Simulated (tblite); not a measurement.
# C8H18NO: the cost of one run

Computed with tblite 0.8.0 and PySCF 2.14.0; each step states its level. No surroundings beyond the atoms listed, unless a continuum is named. Atoms count from 0, parts from 1.

## 1. The system as given

28 atoms, charge 0, multiplicity 2; geometry: rigid parts in contact. Parts: 1 = atoms 0–17, `CC(C)(C)C[NH]`, charge 0; 2 = atoms 18–27, `CC(C)=O`, charge 0.

## 2. Search for minima with GFN2-xTB

Job settings and geometry (Å):

```
{"job": {"kind": "dock", "xc": "GFN2-xTB", "basis": "xTB"}, "charge": 0, "multiplicity": 2, "parts": [{"atoms": "0-17", "charge": 0, "multiplicity": 2}, {"atoms": "18-27", "charge": 0, "multiplicity": 1}]}
C     -1.137810    -0.780056    -0.738130
C     -0.174894     0.076486     0.085170
C      0.033606    -0.563038     1.458503
C     -0.731405     1.492505     0.241274
C      1.179601     0.134662    -0.642073
N      1.740714    -1.129710    -0.810725
H     -2.082958    -0.902593    -0.215227
H     -0.693550    -1.757387    -0.904976
H     -1.335001    -0.319427    -1.704243
H      0.680090     0.055737     2.077871
H     -0.917271    -0.688465     1.970243
H      0.501934    -1.535412     1.332813
H     -0.878576     1.961905    -0.730052
H     -0.054198     2.114722     0.824006
H     -1.690286     1.463092     0.753261
H      1.869116     0.805542    -0.089483
H      1.053050     0.645009    -1.619106
H      2.637837    -1.073572    -1.289126
C      5.357127    -0.056753     0.566833
C      4.589357     1.034916     1.270894
C      5.011209     1.268406     2.700807
O      3.714216     1.665718     0.737398
H      6.426568     0.083198     0.702320
H      5.084614    -1.017780     0.999283
H      5.115160    -0.064802    -0.492409
H      5.044981     0.327935     3.245094
H      4.324445     1.954583     3.188872
H      6.010325     1.700290     2.710752
```

With the program's defaults for keys left out, this is: GFN2-xTB search for minima from random contacts, gas phase.

The run is started by

```console
$ OMP_NUM_THREADS=1 python cluster_run.py task.json out
```

One launch serves the whole session: the jobs run in the order shown.

Q: Estimate the wall time of this first job on 1 thread of Arm Neoverse N1, shared host.

About 7.4 s.
